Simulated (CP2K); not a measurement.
# A workflow on C2H3Ga (GaH2(CCH))

Aim: energy and gradient (GFN2-xTB), then energy and gradient, then energy and forces, then energy and forces, then energy and gradient, then energy and gradient of C2H3Ga (GaH2(CCH)). 

Program for the calculation: CP2K 2026.2.

## 1. The system as given

The species is C2H3Ga (6 atoms), meant as a singlet with charge 0. SMILES: `[H][Ga]([H])[C]#C`. 

Bond lengths: Ga1–C4 1.954 Å, C4–C5 1.210 Å, Ga1–H2 1.564 Å, Ga1–H3 1.564 Å, C5–H6 1.056 Å. Angles: Ga1–C4–C5 179.8°, H2–Ga1–C4 119.7°, H3–Ga1–C4 119.8°, C4–C5–H6 180.0°, H2–Ga1–H3 120.5°.

## 2. Energy and forces at GFN2-xTB (run 1)

molecule.xyz reads:

```xyz
6

Ga     0.648453     1.123818     0.008900
H      2.211333     1.114408     0.052100
H     -0.135667     2.476238    -0.026460
C     -0.330267    -0.567492    -0.002800
C     -0.933440    -1.616050    -0.011900
H     -1.460440    -2.530970    -0.019850
```

qs.inp reads:

```
&force_eval
  method QS
  &dft
    &qs
      method XTB
      eps_default 1.0E-10
      &xtb
        gfn_type TBLITE
        &tblite
          method GFN2
        &end
        check_atomic_charges F
      &end
    &end
    &poisson
      periodic NONE
      poisson_solver ANALYTIC
    &end
    ! SCF settings
    &scf
      scf_guess ATOMIC
      eps_scf 1.0E-07
      max_scf 150
      added_mos 4
      &diagonalization
        algorithm STANDARD
      &end
      &mixing
        method DIRECT_P_MIXING
        alpha 0.4
      &end
      &smear ON
        method FERMI_DIRAC
        electronic_temperature [K] 300
      &end
    &end
    ! extra output
    &print
      &moments
        periodic F
        reference COM
        max_moment 1
      &end
      &mo ON
        energies T
        occupation_numbers T
        ndigits 6
        &each
          qs_scf 0
        &end
        add_last NUMERIC
      &end
      &hirshfeld OFF
      &end
    &end
  &end
  ! atoms, cell and kinds
  &subsys
    &cell
      abc 15.7 17 12.1
      periodic NONE
    &end
    &topology
      coord_file_name molecule.xyz
      coord_file_format XYZ
      &center_coordinates
      &end
    &end
  &end
  ! extra output
  &print
    &forces ON
    &end
  &end
&end

&global
  project qs
  run_type ENERGY_FORCE
  print_level MEDIUM
&end
```

Launch:

```
$ OMP_NUM_THREADS=1 cp2k.psmp -i qs.inp -o qs.out
```

Log:

```text
CP2K| version string:                                       CP2K version 2026.2
[...]
 GLOBAL| Method name                                                        CP2K
[...]
 GLOBAL| Run type                                                   ENERGY_FORCE
[...]
                             - Atoms:                                          6
[...]
                             - Spherical basis functions:                     20
[...]
 Number of electrons:                                                         14
[...]
  *** SCF run converged in    13 steps ***
[...]
  Fermi energy:                                                -0.26083529067927
[...]
 TB_DIPOLE| Moment [Debye]         -0.35716206      -0.61758919      -0.00481360
 TB_DIPOLE| Derivative [a.u.]       0.00000000       0.00000000       0.00000000
[...]
 ENERGY| Total FORCE_EVAL ( QS ) energy [hartree]             -6.889875483105107
 FORCES| Atomic forces [hartree/bohr]
 FORCES|   Atom     x               y               z               |f|
 FORCES|      1 -7.59489880E-06  2.36491638E-05 -1.16864940E-05   2.74506754E-05
 FORCES|      2  2.78827730E-06  1.76720816E-05  7.62681206E-06   1.94485274E-05
 FORCES|      3  1.44925922E-05 -4.32191486E-05  8.54972267E-06   4.63791742E-05
 FORCES|      4  6.19037693E-05  9.76119454E-05 -6.98704384E-06   1.15797182E-04
 FORCES|      5 -2.89163476E-05 -3.36996364E-05 -1.15297718E-05   4.58776230E-05
 FORCES|      6 -4.26733925E-05 -6.20144057E-05  1.40267749E-05   7.65738556E-05
 FORCES| Sum    -3.46809170E-17 -5.18519689E-17 -2.16840434E-19
 FORCES| Total atomic force                                       6.23814051E-17
[...]
```

Run time: 0.26 s. Hardware: 1 thread of Arm Neoverse V1, shared host.

## 3. Energy and gradient at GFN2-xTB (run 2)

molecule.xyz reads:

```xyz
6

Ga     0.799234     1.385936     0.011175
H      2.362114     1.376526     0.054375
H      0.015114     2.738356    -0.024185
C     -0.179486    -0.305374    -0.000525
C     -0.933440    -1.616050    -0.011900
H     -1.460440    -2.530970    -0.019850
```

run.inp reads:

```
&GLOBAL
   PROJECT run
   RUN_TYPE ENERGY_FORCE
   PRINT_LEVEL MEDIUM
&END

&FORCE_EVAL
   METHOD Quickstep
   &DFT
      &QS
         METHOD XTB
         EPS_DEFAULT 1.0E-10
         &XTB
            GFN_TYPE TBLITE
            &TBLITE
               METHOD GFN2
            &END
            CHECK_ATOMIC_CHARGES F
         &END
      &END
      &POISSON
         PERIODIC NONE
         POISSON_SOLVER ANALYTIC
      &END
      &SCF
         SCF_GUESS ATOMIC
         EPS_SCF 1.0E-07
         MAX_SCF 150
         ADDED_MOS 4
         &DIAGONALIZATION
            ALGORITHM STANDARD
         &END
         &MIXING
            METHOD DIRECT_P_MIXING
            ALPHA 0.4
         &END
         &SMEAR ON
            METHOD FERMI_DIRAC
            ELECTRONIC_TEMPERATURE [K] 300
         &END
      &END
      &PRINT
         &MOMENTS
            PERIODIC F
            REFERENCE COM
            MAX_MOMENT 1
         &END
         &MO ON
            ENERGIES T
            OCCUPATION_NUMBERS T
            NDIGITS 6
            &EACH
               QS_SCF 0
            &END
            ADD_LAST NUMERIC
         &END
         &HIRSHFELD OFF
         &END
      &END
   &END
   &SUBSYS
      &CELL
         ABC 15.8 17.3 12.1
         PERIODIC NONE
      &END
      &TOPOLOGY
         COORD_FILE_NAME molecule.xyz
         COORD_FILE_FORMAT XYZ
         &CENTER_COORDINATES
         &END
      &END
   &END
   &PRINT
      &FORCES ON
      &END
   &END
&END
```

Launch:

```
$ OMP_NUM_THREADS=1 cp2k.psmp -i run.inp -o run.out
```

Log:

```text
CP2K| version string:                                       CP2K version 2026.2
[...]
 GLOBAL| Method name                                                        CP2K
[...]
 GLOBAL| Run type                                                   ENERGY_FORCE
[...]
                             - Atoms:                                          6
[...]
                             - Spherical basis functions:                     20
[...]
 Number of electrons:                                                         14
[...]
  *** SCF run converged in    16 steps ***
[...]
  Fermi energy:                                                -0.31131749112585
[...]
 TB_DIPOLE| Moment [Debye]         -0.47655576      -0.82455142      -0.00666760
 TB_DIPOLE| Derivative [a.u.]       0.00000000       0.00000000       0.00000000
[...]
 ENERGY| Total FORCE_EVAL ( QS ) energy [hartree]             -6.791125359133539
 FORCES| Atomic forces [hartree/bohr]
 FORCES|   Atom     x               y               z               |f|
 FORCES|      1 -3.42686745E-03 -5.93215331E-03 -7.04305331E-05   6.85119142E-03
 FORCES|      2 -1.02781390E-03 -5.74977021E-04 -1.26958873E-05   1.17777806E-03
 FORCES|      3  7.18384554E-06 -1.23954808E-03  2.25703031E-05   1.23977436E-03
 FORCES|      4 -1.22294830E-01 -2.12553902E-01 -1.84238834E-03   2.45231688E-01
 FORCES|      5  1.24631864E-01  2.16606571E-01  1.85811824E-03   2.49909905E-01
 FORCES|      6  2.11046324E-03  3.69400938E-03  4.48262188E-05   4.25461746E-03
 FORCES| Sum     1.60461922E-17  8.76035355E-17 -6.57297567E-19
 FORCES| Total atomic force                                       8.90634143E-17
[...]
```

Run time: 0.26 s. Hardware: 1 thread of Arm Neoverse V1, shared host.

## 4. Energy and forces at GFN2-xTB (run 3)

molecule.xyz reads:

```xyz
6

Ga     0.950064     1.648140     0.013450
H      2.512944     1.638730     0.056650
H      0.165944     3.000560    -0.021910
C     -0.028656    -0.043170     0.001750
C     -0.933440    -1.616050    -0.011900
H     -1.460440    -2.530970    -0.019850
```

gas.inp reads:

```
&GLOBAL
   PROJECT gas
   RUN_TYPE ENERGY_FORCE
   PRINT_LEVEL MEDIUM
&END GLOBAL

&FORCE_EVAL
   METHOD QS
   &DFT
      CHARGE 0
      MULTIPLICITY 1
      # Quickstep
      &QS
         METHOD XTB
         EPS_DEFAULT 1.0E-10
         &XTB
            GFN_TYPE TBLITE
            &TBLITE
               METHOD GFN2
            &END TBLITE
            CHECK_ATOMIC_CHARGES F
         &END XTB
      &END QS
      &POISSON
         PERIODIC NONE
         POISSON_SOLVER ANALYTIC
      &END POISSON
      # SCF settings
      &SCF
         SCF_GUESS ATOMIC
         EPS_SCF 1.0E-07
         MAX_SCF 150
         ADDED_MOS 4
         &DIAGONALIZATION
            ALGORITHM STANDARD
         &END DIAGONALIZATION
         &MIXING
            METHOD DIRECT_P_MIXING
            ALPHA 0.4
         &END MIXING
         &SMEAR ON
            METHOD FERMI_DIRAC
            ELECTRONIC_TEMPERATURE [K] 300
         &END SMEAR
      &END SCF
      # extra output
      &PRINT
         &MOMENTS
            PERIODIC F
            REFERENCE COM
            MAX_MOMENT 1
         &END MOMENTS
         &MO ON
            ENERGIES T
            OCCUPATION_NUMBERS T
            NDIGITS 6
            &EACH
               QS_SCF 0
            &END EACH
            ADD_LAST NUMERIC
         &END MO
         &HIRSHFELD OFF
         &END HIRSHFELD
      &END PRINT
   &END DFT
   # structure
   &SUBSYS
      # box in angstrom
      &CELL
         ABC [angstrom] 16 17.5 12.1
         PERIODIC NONE
      &END CELL
      &TOPOLOGY
         COORD_FILE_NAME molecule.xyz
         COORD_FILE_FORMAT XYZ
         &CENTER_COORDINATES
         &END CENTER_COORDINATES
      &END TOPOLOGY
   &END SUBSYS
   # extra output
   &PRINT
      &FORCES ON
      &END FORCES
   &END PRINT
&END FORCE_EVAL
```

Launch:

```
$ OMP_NUM_THREADS=1 cp2k.psmp -i gas.inp > gas.out 2>&1
```

Log:

```text
CP2K| version string:                                       CP2K version 2026.2
[...]
 GLOBAL| Method name                                                        CP2K
[...]
 GLOBAL| Run type                                                   ENERGY_FORCE
[...]
                             - Atoms:                                          6
[...]
                             - Spherical basis functions:                     20
[...]
 Number of electrons:                                                         14
[...]
  *** SCF run converged in    25 steps ***
[...]
  Fermi energy:                                                -0.34410113828540
[...]
 TB_DIPOLE| Moment [Debye]         -0.45426397      -0.78647010      -0.00667075
 TB_DIPOLE| Derivative [a.u.]       0.00000000       0.00000000       0.00000000
[...]
 ENERGY| Total FORCE_EVAL ( QS ) energy [hartree]             -6.648756591668583
 FORCES| Atomic forces [hartree/bohr]
 FORCES|   Atom     x               y               z               |f|
 FORCES|      1 -5.69539081E-03 -9.89483913E-03 -1.12696921E-04   1.14174436E-02
 FORCES|      2 -1.34986492E-03 -9.56969185E-04 -1.56918744E-05   1.65474214E-03
 FORCES|      3 -1.69798985E-04 -1.71734173E-03  2.45360150E-05   1.72589001E-03
 FORCES|      4 -1.05903558E-01 -1.84012596E-01 -1.58468756E-03   2.12317475E-01
 FORCES|      5  1.12026187E-01  1.94633751E-01  1.65759293E-03   2.24577183E-01
 FORCES|      6  1.09242522E-03  1.94799512E-03  3.09474048E-05   2.23361491E-03
 FORCES| Sum    -4.40186082E-17  4.90059382E-17  1.01643954E-18
 FORCES| Total atomic force                                       6.58805965E-17
[...]
```

Run time: 0.28 s. Hardware: 1 thread of Arm Neoverse V1, shared host.

(Part 1 of 2 ends here.)
